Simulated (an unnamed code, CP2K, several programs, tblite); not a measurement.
Energy against volume for an ordered 4-atom cell of BeGeP2 on the wurtzite lattice (P3m1), at fixed shape and fractional coordinates, computed by several methods (PBE and r2SCAN, where shown, with plane waves in the unnamed code); the cell shown is that of r2SCAN. With free coordinates or axes held, a curve is too stiff, and on another method's shape its minimum isn't the method's own volume. The symmetry is P3m1 (No. 156, trigonal); a = 3.657 Å, c = 6.057 Å in the conventional setting, 17.53 Å³ an atom. Around Be lie 4 P at 2.16–2.25 Å; around Ge lie 4 P at 2.27–2.36 Å; around P lie 1 Be at 2.25 Å and 3 Ge at 2.36 Å; around P lie 3 Be at 2.16 Å and 1 Ge at 2.27 Å. No spin polarisation. The prototype was imposed, so other structures may be more stable. Energies count from each curve's lowest point; fits are third-order Birch-Murnaghan.

```cif
data_structure
_symmetry_space_group_name_H-M 'P 1'
_symmetry_Int_Tables_number 1
_cell_length_a 3.6566
_cell_length_b 3.6566
_cell_length_c 6.0569
_cell_angle_alpha 90.000
_cell_angle_beta 90.000
_cell_angle_gamma 120.000
_cell_volume 70.13
loop_
_atom_site_label
_atom_site_type_symbol
_atom_site_fract_x
_atom_site_fract_y
_atom_site_fract_z
_atom_site_occupancy
Be1 Be 0.33333 0.66667 0.97764 1
Ge1 Ge 0.66667 0.33333 0.52385 1
P1 P 0.33333 0.66667 0.34978 1
P2 P 0.66667 0.33333 0.89874 1
```

PBE, on the shape of its own relaxed cell:

| V (Å³/atom) | E (meV/atom) |
| --- | --- |
| 16.721 | 19.21 |
| 17.255 | 4.62 |
| 17.789 | 0.00 |
| 18.322 | 3.89 |
| 18.856 | 15.06 |

V₀ = 17.80 Å³ an atom and B₀ = 85 GPa.

r2SCAN, on the shape of its own relaxed cell:

| V (Å³/atom) | E (meV/atom) |
| --- | --- |
| 16.482 | 20.59 |
| 17.008 | 4.95 |
| 17.534 | 0.00 |
| 18.060 | 4.19 |
| 18.586 | 16.20 |

V₀ = 17.54 Å³ an atom and B₀ = 92 GPa.

GFN2-xTB (tblite), on the shape of the cell shown, as a cluster of 72 atoms at the zone centre:
```tsv
V (Å³/atom)	E (meV/atom)
15.430	168.01
16.482	66.65
17.534	15.20
18.586	0.00
19.638	11.32
```
V₀ = 18.61 Å³ an atom and B₀ = 70 GPa.

PBE/SZV (CP2K), on the shape of the cell shown:

| V (Å³/atom) | E (meV/atom) |
| --- | --- |
| 15.430 | 417.13 |
| 16.482 | 238.53 |
| 17.534 | 115.17 |
| 18.586 | 39.52 |
| 19.638 | 0.00 |

The lowest point is an end point, so the minimum isn't bracketed.

GFN1-xTB (tblite), on the shape of the cell shown, as a cluster of 72 atoms at the zone centre:
```
V (Å³/atom)  E (meV/atom)
     15.430        124.50
     16.482         33.22
     17.534          0.00
     18.586          8.32
     19.638         46.77
```
V₀ = 17.80 Å³ an atom and B₀ = 98 GPa.

Wall times, where recorded: PBE single point in the unnamed code (5 runs, 4 atoms), 1.8 to 2.1 s each on 2 threads; r2SCAN single point in the unnamed code (5 runs, 4 atoms), 4.4 to 4.6 s each on 2 threads. They ran on Arm Neoverse V1. The times give a sense of scale, and aren't a controlled comparison. The hosts were shared, so the times are rough. The unnamed code was a development build.
